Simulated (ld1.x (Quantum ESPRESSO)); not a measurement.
**Pseudopotential generation for Pd: ultrasoft, LDA (PW92)**

Task: generate the file, and judge it by its errors in other configurations, its logarithmic derivatives, its ghosts and its cutoff.

The numbers are computed with ld1.x (Quantum ESPRESSO) 7.5 (LDA (PW92), scalar-relativistic, spin-unpolarised reference atom).

### Step 1. The atom and the settings

The settings as typed:

* element: palladium (Pd, Z = 46)
* type: ultrasoft
* frozen core: [Kr]
* valence charge: 10
* reference configuration: 4d9 5s1 5p0
* partial waves: 5s (bound): rcut 1.80, rcutus 2.40 bohr; 5s channel at 3.1 Ry: rcut 1.80, rcutus 2.40 bohr; 5p (bound, empty): rcut 3.85, rcutus 4.10 bohr; 5p channel at 0.85 Ry: rcut 3.85, rcutus 4.10 bohr; 4d (bound): rcut 1.45, rcutus 1.60 bohr; 4d channel at 0.85 Ry: rcut 1.45, rcutus 1.60 bohr
* local potential: all-electron potential smoothed inside 2.90 bohr (lloc = -1)
* core correction: not asked for
* augmentation charge: PSQ, inside the norm-conserving radii

### Step 2. Generating the potential

Input file Pd.in:

```
 &input
   title='Pd', zed=46., rel=1, dft='PW', iswitch=3,
   config='[Kr] 4d9 5s1 5p0',
   nld=3, rlderiv=4.45, eminld=-3.0, emaxld=5.0, deld=0.02
 /
 &inputp
   pseudotype=3, tm=.true., lloc=-1, rcloc=2.90,
   nlcc=.false.,
   which_augfun='PSQ', rmatch_augfun_nc=.true.,
   file_pseudopw='Pd.UPF', file_wfcaegen='ae.wfc', file_wfcncgen='nc.wfc', file_beta='beta', file_chi='chi', file_wfcusgen='us.wfc'
 /
6
5S  1  0   1.00   0.00  1.80  2.40  0.0
5S  1  0   0.00   3.10  1.80  2.40  0.0
5P  2  1   0.00   0.00  3.85  4.10  0.0
5P  2  1   0.00   0.85  3.85  4.10  0.0
4D  3  2   9.00   0.00  1.45  1.60  0.0
4D  3  2   0.00   0.85  1.45  1.60  0.0
 &test
   configts(1)='4d9 5s1 5p0'
 /
```

Launch:

```console
ld1.x < Pd.in > Pd.out
```

The output, Pd.out (without the banner and most projector matrices):

```text
     Program LD1 v.7.5
     --------------------------- All-electron run ----------------------------

     Pd
     scalar relativistic calculation

     atomic number is 46.00
     dft =PW   lsd =0 sic =0 latt =0  beta=0.20 tr2=1.0E-14
     Exchange-correlation= PW
                           (   1   4   0   0   0   0   0)
     mesh =1235 r(mesh) =  99.12271 a.u. xmin = -7.00 dx = 0.01250
     1 Ry =  13.60569312 eV, c = 137.03599908

     n l     nl                  e(Ry)          e(Ha)          e(eV)
     1 0     1S 1( 2.00)     -1774.1924      -887.0962    -24139.1169
     2 0     2S 1( 2.00)      -259.3215      -129.6608     -3528.2493
     2 1     2P 1( 6.00)      -232.6787      -116.3393     -3165.7549
     3 0     3S 1( 2.00)       -46.9256       -23.4628      -638.4557
     3 1     3P 1( 6.00)       -38.1684       -19.0842      -519.3069
     4 0     4S 1( 2.00)        -6.5238        -3.2619       -88.7604
     4 1     4P 1( 6.00)        -4.0112        -2.0056       -54.5753
     3 2     3D 1(10.00)       -24.2145       -12.1072      -329.4549
     4 2     4D 1( 9.00)        -0.5071        -0.2536        -6.8998
     5 0     5S 1( 1.00)        -0.3419        -0.1710        -4.6522
     5 1     5P 1( 0.00)        -0.0665        -0.0332        -0.9042

     final scf error:  7.6E-16 reached in  26 iterations

     Etot =  -10082.159380 Ry,   -5041.079690 Ha, -137174.766545 eV

     Ekin =   10454.962938 Ry,    5227.481469 Ha,  142247.017350 eV
     Encl =  -24361.846547 Ry,  -12180.923273 Ha, -331459.808026 eV
     Eh   =    4102.567277 Ry,    2051.283638 Ha,   55818.271386 eV
     Exc  =    -277.843049 Ry,    -138.921524 Ha,   -3780.247255 eV

     normalization and overlap integrals

     s(1S/1S) =  1.000000  <r> =   0.0319  <r2> =    0.0014  r(max) =   0.0207
     s(2S/2S) =  1.000000  <r> =   0.1385  <r2> =    0.0226  r(max) =   0.1175
     s(2P/2P) =  1.000000  <r> =   0.1207  <r2> =    0.0178  r(max) =   0.0938
     s(3S/3S) =  1.000000  <r> =   0.3800  <r2> =    0.1652  r(max) =   0.3443
     s(3P/3P) =  1.000000  <r> =   0.3792  <r2> =    0.1671  r(max) =   0.3358
     s(4S/4S) =  1.000000  <r> =   0.9438  <r2> =    1.0109  r(max) =   0.8469
     s(4P/4P) =  1.000000  <r> =   1.0389  <r2> =    1.2399  r(max) =   0.9129
     s(3D/3D) =  1.000000  <r> =   0.3579  <r2> =    0.1529  r(max) =   0.2819
     s(4D/4D) =  1.000000  <r> =   1.5023  <r2> =    2.8212  r(max) =   1.0875
     s(5S/5S) =  1.000000  <r> =   3.1772  <r2> =   11.7166  r(max) =   2.5443
     s(5P/5P) =  1.000000  <r> =   4.9951  <r2> =   30.2041  r(max) =   3.7019

     ------------------------ End of All-electron run ------------------------

     --------------------- Generating US pseudopotential ---------------------

      Generating local potential from pseudized AE potential:
      Matching radius rcloc =   2.9000

      Local pseudo, rcloc= 2.919 Estimated cut-off energy=     2.89 Ry
      Wfc-us  5S rcutus= 2.390  Estimated cut-off energy=     7.60 Ry
      Wfc-us  5S rcutus= 2.390  Estimated cut-off energy=    14.39 Ry
      Wfc-us  5P rcutus= 4.143  Estimated cut-off energy=     4.42 Ry
      Wfc-us  5P rcutus= 4.143  Estimated cut-off energy=     8.46 Ry
      Wfc-us  4D rcutus= 1.602  Estimated cut-off energy=    44.84 Ry
      Wfc-us  4D rcutus= 1.602  Estimated cut-off energy=    52.45 Ry

     Q pseudized with Bessel functions
     Expected ecutrho=     195.0632 due to l1=  2   l2=  2

     ------------------- End of pseudopotential generation -------------------

     [... the all-electron block is printed once more ...]


     Computing logarithmic derivative in   4.43766
     Computing logarithmic derivative in   4.43766
     Computing the partial wave expansion
     R is outside the sphere for l=    0 j= 0.00
     R is outside the sphere for l=    0 j= 0.00
     R is outside the sphere for l=    1 j= 0.00
     R is outside the sphere for l=    1 j= 0.00
     R is outside the sphere for l=    2 j= 0.00
     R is outside the sphere for l=    2 j= 0.00

     ---------------------- Testing the pseudopotential ----------------------

     Pd
     scalar relativistic calculation

     atomic number is 46.00   valence charge is 10.00
     dft =PW   lsd =0 sic =0 latt =0  beta=0.20 tr2=1.0E-14
     mesh =1235 r(mesh) =  99.12271 xmin = -7.00 dx = 0.01250

     n l     nl             e AE (Ry)        e PS (Ry)    De AE-PS (Ry)
     3 2     4D   1( 9.00)       -0.50713       -0.50713        0.00000
     1 0     5S   1( 1.00)       -0.34193       -0.34193        0.00000
     2 1     5P   1( 0.00)       -0.06645       -0.06646        0.00000

     eps = 1.2E-15  iter =  3

     Etot =  -10082.159380 Ry,   -5041.079690 Ha, -137174.766545 eV
     Etotps =   -58.525089 Ry,     -29.262544 Ha,    -796.274400 eV

     Ekin =      42.435121 Ry,      21.217560 Ha,     577.359233 eV
     Encl =    -121.518150 Ry,     -60.759075 Ha,   -1653.338660 eV
     Ehrt =      56.527231 Ry,      28.263616 Ha,     769.092163 eV
     Ecxc =      -9.390162 Ry,      -4.695081 Ha,    -127.759664 eV
     Epseu=     -26.579129 Ry,     -13.289564 Ha,    -361.627472 eV

     ---------------------- End of pseudopotential test ----------------------
```

Run time: 2 s. Hardware: 1 thread of Neoverse-V1, shared host. (Generation and the later configuration tests together.)

Partial waves on a coarse radial grid (AE all-electron, PS pseudo):

| r (bohr) | 5p AE | 5p PS | 4d AE | 4d PS |
| --- | --- | --- | --- | --- |
| 0.205 | 0.0717 | 0.0053 | -0.4251 | 0.0205 |
| 0.410 | 0.0308 | 0.0207 | -0.1030 | 0.1418 |
| 0.615 | -0.1205 | 0.0456 | 0.4342 | 0.3760 |
| 0.820 | -0.1641 | 0.0784 | 0.7524 | 0.6351 |
| 1.025 | -0.1177 | 0.1174 | 0.8599 | 0.8059 |
| 1.230 | -0.0321 | 0.1606 | 0.8462 | 0.8402 |
| 1.435 | 0.0611 | 0.2059 | 0.7782 | 0.7793 |
| 1.640 | 0.1476 | 0.2512 | 0.6919 | 0.6919 |
| 1.845 | 0.2223 | 0.2945 | 0.6045 | 0.6045 |
| 2.050 | 0.2845 | 0.3343 | 0.5233 | 0.5233 |
| 2.255 | 0.3349 | 0.3693 | 0.4507 | 0.4507 |
| 2.460 | 0.3749 | 0.3988 | 0.3872 | 0.3872 |
| 2.665 | 0.4057 | 0.4224 | 0.3322 | 0.3322 |
| 2.870 | 0.4288 | 0.4403 | 0.2849 | 0.2849 |
| 3.075 | 0.4453 | 0.4529 | 0.2443 | 0.2443 |
| 3.280 | 0.4562 | 0.4607 | 0.2096 | 0.2096 |
| 3.485 | 0.4624 | 0.4647 | 0.1798 | 0.1798 |
| 3.690 | 0.4645 | 0.4654 | 0.1543 | 0.1543 |
| 3.895 | 0.4633 | 0.4635 | 0.1324 | 0.1324 |
| 4.100 | 0.4593 | 0.4593 | 0.1137 | 0.1137 |
| 4.305 | 0.4529 | 0.4529 | 0.0976 | 0.0976 |
| 4.510 | 0.4446 | 0.4446 | 0.0838 | 0.0838 |
| 4.715 | 0.4347 | 0.4347 | 0.0720 | 0.0720 |
| 4.920 | 0.4236 | 0.4236 | 0.0618 | 0.0618 |
| 5.125 | 0.4115 | 0.4115 | 0.0531 | 0.0531 |
| 5.330 | 0.3987 | 0.3987 | 0.0456 | 0.0456 |

### Step 3. Configuration tests

Input file Pd.test.in:

```
 &input
   title='Pd', zed=46., rel=1, dft='PW', iswitch=2,
   config='[Kr] 4d9 5s1 5p0'
 /
 &test
   file_pseudo='Pd.UPF', nconf=10,
   configts(1)='4d9 5s1 5p0',
   configts(2)='4d10 5s0 5p0',
   configts(3)='4d9 5s0 5p0',
   configts(4)='4d8 5s0 5p0',
   configts(5)='4d9.5 5s0 5p0',
   configts(6)='4d9 5s0 5p1',
   configts(7)='4d8 5s1 5p0',
   configts(8)='4d6 5s0 5p0',
   configts(9)='4d9 5s1 5p0', lsdts(9)=1,
   configts(10)='4d9 5s0 5p0', lsdts(10)=1
 /
```

Launch:

```console
ld1.x < Pd.test.in > Pd.test.out
```

Pd.test.out, the pseudopotential blocks, each with the warnings that came before it:

```text
     ---------------------- Testing the pseudopotential ----------------------

     Pd
     scalar relativistic calculation

     atomic number is 46.00   valence charge is 10.00
     dft =PW   lsd =0 sic =0 latt =0  beta=0.20 tr2=1.0E-14
     mesh =1235 r(mesh) =  99.12271 xmin = -7.00 dx = 0.01250

     n l     nl             e AE (Ry)        e PS (Ry)    De AE-PS (Ry)
     3 2     4D   1( 9.00)       -0.50713       -0.50713        0.00000
     1 0     5S   1( 1.00)       -0.34193       -0.34193        0.00000
     2 1     5P   1( 0.00)       -0.06645       -0.06646        0.00000

     eps = 1.2E-15  iter =  3

     Etot =  -10082.159380 Ry,   -5041.079690 Ha, -137174.766545 eV
     Etotps =   -58.525089 Ry,     -29.262544 Ha,    -796.274400 eV

     Ekin =      42.435121 Ry,      21.217560 Ha,     577.359233 eV
     Encl =    -121.518150 Ry,     -60.759075 Ha,   -1653.338660 eV
     Ehrt =      56.527231 Ry,      28.263616 Ha,     769.092163 eV
     Ecxc =      -9.390162 Ry,      -4.695081 Ha,    -127.759664 eV
     Epseu=     -26.579129 Ry,     -13.289564 Ha,    -361.627472 eV

     ---------------------- End of pseudopotential test ----------------------

     ---------------------- Testing the pseudopotential ----------------------

     Pd
     [...]
     n l     nl             e AE (Ry)        e PS (Ry)    De AE-PS (Ry)
     3 2     4D   1(10.00)       -0.31669       -0.31581       -0.00088
     1 0     5S   1( 0.00)       -0.26540       -0.26576        0.00036
     2 1     5P   1( 0.00)       -0.02615       -0.02432       -0.00183

     eps = 1.1E-17  iter =  9

     Etot =  -10082.265343 Ry,   -5041.132671 Ha, -137176.208239 eV
     Etotps =   -58.630233 Ry,     -29.315116 Ha,    -797.704954 eV
     dEtot_ae =      -0.105963 Ry
     dEtot_ps =      -0.105144 Ry,   Delta E=      -0.000819 Ry

     [...]
     ---------------------- End of pseudopotential test ----------------------

     ---------------------- Testing the pseudopotential ----------------------

     Pd
     [...]
     n l     nl             e AE (Ry)        e PS (Ry)    De AE-PS (Ry)
     3 2     4D   1( 9.00)       -1.09419       -1.09307       -0.00112
     1 0     5S   1( 0.00)       -0.83594       -0.83432       -0.00163
     2 1     5P   1( 0.00)       -0.46888       -0.46945        0.00057

     eps = 6.8E-15  iter =  8

     Etot =  -10081.575392 Ry,   -5040.787696 Ha, -137166.820974 eV
     Etotps =   -57.941611 Ry,     -28.970806 Ha,    -788.335779 eV
     dEtot_ae =       0.583989 Ry
     dEtot_ps =       0.583478 Ry,   Delta E=       0.000511 Ry

     [...]
     ---------------------- End of pseudopotential test ----------------------

     ---------------------- Testing the pseudopotential ----------------------

     Pd
     [...]
     n l     nl             e AE (Ry)        e PS (Ry)    De AE-PS (Ry)
     3 2     4D   1( 8.00)       -2.02698       -2.03224        0.00526  !
     1 0     5S   1( 0.00)       -1.51247       -1.51009       -0.00237
     2 1     5P   1( 0.00)       -1.04476       -1.02488       -0.01987  !

     eps = 9.2E-17  iter =  7

     Etot =  -10080.025858 Ry,   -5040.012929 Ha, -137145.738499 eV
     Etotps =   -56.390659 Ry,     -28.195329 Ha,    -767.233997 eV
     dEtot_ae =       2.133522 Ry
     dEtot_ps =       2.134430 Ry,   Delta E=      -0.000908 Ry

     [...]
     ---------------------- End of pseudopotential test ----------------------

     ---------------------- Testing the pseudopotential ----------------------

     Pd
     [...]
     n l     nl             e AE (Ry)        e PS (Ry)    De AE-PS (Ry)
     3 2     4D   1( 9.50)       -0.68226       -0.68077       -0.00149
     1 0     5S   1( 0.00)       -0.53487       -0.53428       -0.00059
     2 1     5P   1( 0.00)       -0.22561       -0.22541       -0.00020

     eps = 1.3E-16  iter =  7

     Etot =  -10082.017769 Ry,   -5041.008885 Ha, -137172.839830 eV
     Etotps =   -58.383288 Ry,     -29.191644 Ha,    -794.345101 eV
     dEtot_ae =       0.141611 Ry
     dEtot_ps =       0.141801 Ry,   Delta E=      -0.000190 Ry

     [...]
     ---------------------- End of pseudopotential test ----------------------

     ---------------------- Testing the pseudopotential ----------------------

     Pd
     [...]
     n l     nl             e AE (Ry)        e PS (Ry)    De AE-PS (Ry)
     3 2     4D   1( 9.00)       -0.63929       -0.63990        0.00061
     1 0     5S   1( 0.00)       -0.43412       -0.43278       -0.00134
     2 1     5P   1( 1.00)       -0.13703       -0.13676       -0.00027

     eps = 7.8E-15  iter = 11

     Etot =  -10081.874239 Ry,   -5040.937120 Ha, -137170.887001 eV
     Etotps =   -58.240515 Ry,     -29.120257 Ha,    -792.402570 eV
     dEtot_ae =       0.285141 Ry
     dEtot_ps =       0.284574 Ry,   Delta E=       0.000567 Ry

     [...]
     ---------------------- End of pseudopotential test ----------------------

     ---------------------- Testing the pseudopotential ----------------------

     Pd
     [...]
     n l     nl             e AE (Ry)        e PS (Ry)    De AE-PS (Ry)
     3 2     4D   1( 8.00)       -1.33743       -1.34144        0.00401
     1 0     5S   1( 1.00)       -0.94240       -0.94253        0.00013
     2 1     5P   1( 0.00)       -0.54721       -0.53987       -0.00734  !

     eps = 2.5E-15  iter = 10

     Etot =  -10081.250843 Ry,   -5040.625422 Ha, -137162.405267 eV
     Etotps =   -57.615000 Ry,     -28.807500 Ha,    -783.892009 eV
     dEtot_ae =       0.908537 Ry
     dEtot_ps =       0.910089 Ry,   Delta E=      -0.001552 Ry

     [...]
     ---------------------- End of pseudopotential test ----------------------

     Warning: n=2, l=1 expected 0 nodes, found 1
     Warning: n=3, l=2 expected 0 nodes, found 1
     ---------------------- Testing the pseudopotential ----------------------

     Pd
     [...]
     n l     nl             e AE (Ry)        e PS (Ry)    De AE-PS (Ry)
     3 2     4D   1( 6.00)       -4.22377       -4.27521        0.05144  !
     1 0     5S   1( 0.00)       -3.09515       -3.10783        0.01268  !
     2 1     5P   1( 0.00)       -2.45631       -2.28403       -0.17228  !

     eps = 6.2E-17  iter =  8

     Etot =  -10073.840358 Ry,   -5036.920179 Ha, -137061.580477 eV
     Etotps =   -50.155813 Ry,     -25.077906 Ha,    -682.404595 eV
     dEtot_ae =       8.319023 Ry
     dEtot_ps =       8.369276 Ry,   Delta E=      -0.050254 Ry

     [...]
     ---------------------- End of pseudopotential test ----------------------

     ---------------------- Testing the pseudopotential ----------------------

     Pd
     [...]
     n l     nl             e AE (Ry)        e PS (Ry)    De AE-PS (Ry)
     3 2     4D   1( 5.00)       -0.52975       -0.54388        0.01413  !
     1 0     5S   1( 1.00)       -0.36619       -0.36728        0.00109
     2 1     5P   1( 0.00)       -0.08103       -0.08059       -0.00043
     3 2     4D   2( 4.00)       -0.47226       -0.45362       -0.01864  !
     1 0     5S   2( 0.00)       -0.30509       -0.30310       -0.00199
     2 1     5P   2( 0.00)       -0.04311       -0.04314        0.00003

     eps = 8.1E-15  iter = 12

     Etot =  -10082.188831 Ry,   -5041.094416 Ha, -137175.167247 eV
     Etotps =   -58.563512 Ry,     -29.281756 Ha,    -796.797173 eV
     dEtot_ae =      -0.029451 Ry
     dEtot_ps =      -0.038423 Ry,   Delta E=       0.008972 Ry

     [...]
     ---------------------- End of pseudopotential test ----------------------

     ---------------------- Testing the pseudopotential ----------------------

     Pd
     [...]
     n l     nl             e AE (Ry)        e PS (Ry)    De AE-PS (Ry)
     3 2     4D   1( 5.00)       -1.11530       -1.12856        0.01326  !
     1 0     5S   1( 0.00)       -0.84495       -0.84456       -0.00038
     2 1     5P   1( 0.00)       -0.47395       -0.47388       -0.00007
     3 2     4D   2( 4.00)       -1.07098       -1.05337       -0.01761  !
     1 0     5S   2( 0.00)       -0.82608       -0.82318       -0.00291
     2 1     5P   2( 0.00)       -0.46332       -0.46439        0.00107

     eps = 6.3E-15  iter = 10

     Etot =  -10081.586467 Ry,   -5040.793233 Ha, -137166.971657 eV
     Etotps =   -57.960395 Ry,     -28.980198 Ha,    -788.591354 eV
     dEtot_ae =       0.572914 Ry
     dEtot_ps =       0.564693 Ry,   Delta E=       0.008220 Ry

     [...]
     ---------------------- End of pseudopotential test ----------------------
```

Energies count from the reference configuration 4d9 5s1 5p0; the error is all-electron less pseudo. Spin-polarised rows fill open shells by Hund's rule and count from the unpolarised reference. A star marks tests that logged a warning.

| valence configuration | charge | ΔE all-electron (eV) | error AE − PS (meV) |
| --- | --- | --- | --- |
| 4d10 5s0 5p0 | 0 | -1.442 | -11 |
| 4d9 5s0 5p0 | +1 | 7.946 | +7.0 |
| 4d8 5s0 5p0 | +2 | 29.028 | -12 |
| 4d9.5 5s0 5p0 | +0.5 | 1.927 | -2.6 |
| 4d9 5s0 5p1 | 0 | 3.880 | +7.7 |
| 4d8 5s1 5p0 | +1 | 12.361 | -21 |
| 4d6 5s0 5p0 * | +4 | 113.186 | -684 |
| 4d9 5s1 5p0 (spin-polarised) | 0 | -0.401 | +122 |
| 4d9 5s0 5p0 (spin-polarised) | +1 | 7.795 | +112 |

### Step 4. Scattering by logarithmic derivatives

Taken from the files of the generation run. The phase is arctan(r·u′/u) with u = r·R, unwrapped, with energies in Ry. A pole is an energy at which the radial function vanishes at the test radius. The pseudo phase is shifted by a multiple of π to meet the all-electron one at the reference energy. Levels narrower than the energy grid can be missing from the poles. Left out: p, where the overlap operator is not positive , so their phases aren't trusted. The last column is the largest difference on the grid between −1 and +1 Ry.

| channel | radius (bohr) | reference (Ry) | poles AE | poles PS | window around the reference with phases within 0.05 rad (Ry) | largest difference near zero (rad) |
| --- | --- | --- | --- | --- | --- | --- |
| s | 4.44 | -0.34 | -0.13, 2.27 | -0.13, 2.27 | the whole range | 0.003 |
| d | 4.44 | -0.51 | -0.49, 1.38, 4.21 | -0.49, 1.38, 4.25 | the whole range | 0.000 |

Phases (rad) along the scan:

| E (Ry) | s AE | s PS | d AE | d PS |
| --- | --- | --- | --- | --- |
| -3.00 | 1.434 | 1.434 | 1.442 | 1.442 |
| -2.52 | 1.420 | 1.420 | 1.431 | 1.431 |
| -2.04 | 1.400 | 1.400 | 1.416 | 1.416 |
| -1.56 | 1.368 | 1.368 | 1.395 | 1.395 |
| -1.08 | 1.304 | 1.304 | 1.361 | 1.361 |
| -0.60 | 1.000 | 1.000 | 1.246 | 1.246 |
| -0.12 | -1.581 | -1.581 | -1.925 | -1.925 |
| 0.36 | -1.852 | -1.852 | -2.587 | -2.587 |
| 0.84 | -2.752 | -2.755 | -4.431 | -4.431 |
| 1.32 | -4.415 | -4.415 | -4.695 | -4.694 |
| 1.80 | -4.629 | -4.629 | -4.822 | -4.821 |
| 2.28 | -4.714 | -4.714 | -5.050 | -5.047 |
| 2.76 | -4.778 | -4.778 | -7.069 | -7.044 |
| 3.24 | -4.865 | -4.865 | -7.686 | -7.682 |
| 3.72 | -5.123 | -5.124 | -7.796 | -7.793 |
| 4.20 | -7.204 | -7.214 | -7.853 | -7.849 |
| 4.68 | -7.678 | -7.681 | -7.900 | -7.895 |

### Step 5. Cutoff and ghost test in a Bessel basis

A separate test, outside the generator: the pseudo-atom's Hamiltonian at the reference potential is diagonalised in spherical Bessel functions j_l(qr) that vanish at 20 bohr, with q² up to the cutoff.

No cutoffs are read. The overlap operator is not positive in p (lowest eigenvalue -6.246), so the test is not defined there. The ghost test is not conclusive.

### Step 6. Results

| quantity | value |
| --- | --- |
| cutoffs | not determined |
| bound ghosts | not determined |
| largest test error (AE − PS), unpolarised tests | -684 meV, for 4d6 5s0 5p0 (this test logged a warning) |
| largest phase difference near zero energy, channels read | 0.003 rad |
| lowest eigenvalue of the overlap (Bessel basis) | -6.246 (p) |
| density cutoff estimated by the generator | 195 Ry |

What this shows: The overlap operator is not positive definite in p, so a plane-wave run would break down once the basis is large enough. By total energies transferability is poor: the largest error is 684 meV on 113.2 eV, for 4d6 5s0 5p0. No cutoffs are read. Ghosts could not be judged. Near zero energy the phases of the channels with partial waves that could be evaluated agree within 0.003 rad. These are tests on the free atom; a crystal test is still owed.
